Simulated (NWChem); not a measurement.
**Correlation energy of trans-dichloroethylene (C2H2Cl2)**

```
C
C 1 1.3343
H 1 1.0918 2 123.16
H 2 1.0918 1 123.16 3 180.00
Cl 1 1.7357 3 114.86 2 180.00
Cl 2 1.7357 4 114.86 1 180.00
```
Charge 0, spin multiplicity 1.

The numbers come from NWChem runs, not from measurements. Structure: optimised with B3LYP/def2-SVP, a minimum by its harmonic frequencies.

Basis set: STO-3G. Each correlation energy counts from its own Hartree-Fock reference.

```json
[
 {"method": "CCSD", "correlation energy (mHa)": "-173.5", "difference from CCSD(T)": "+2.0"},
 {"method": "CCSDT", "correlation energy (mHa)": "-175.9", "difference from CCSD(T)": "-0.3"},
 {"method": "CCSD+T(CCSD)", "correlation energy (mHa)": "-175.7", "difference from CCSD(T)": "-0.1"},
 {"method": "CR-CCSD[T]", "correlation energy (mHa)": "-175.3", "difference from CCSD(T)": "+0.2"},
 {"method": "CR-CCSD(T)", "correlation energy (mHa)": "-175.2", "difference from CCSD(T)": "+0.4"},
 {"method": "CCSD(T)", "correlation energy (mHa)": "-175.5", "difference from CCSD(T)": "0.0"},
 {"method": "SCS-MP2", "correlation energy (mHa)": "-147.2", "difference from CCSD(T)": "+28.3"},
 {"method": "MP2", "correlation energy (mHa)": "-138.7", "difference from CCSD(T)": "+36.8"}
]
```

The values span 37.1 mHa, from CCSDT (lowest) to MP2 (highest). 

The correlated methods keep 12 core orbitals frozen. No row is a measurement; the coupled-cluster row has its own basis-set and correlation limits.
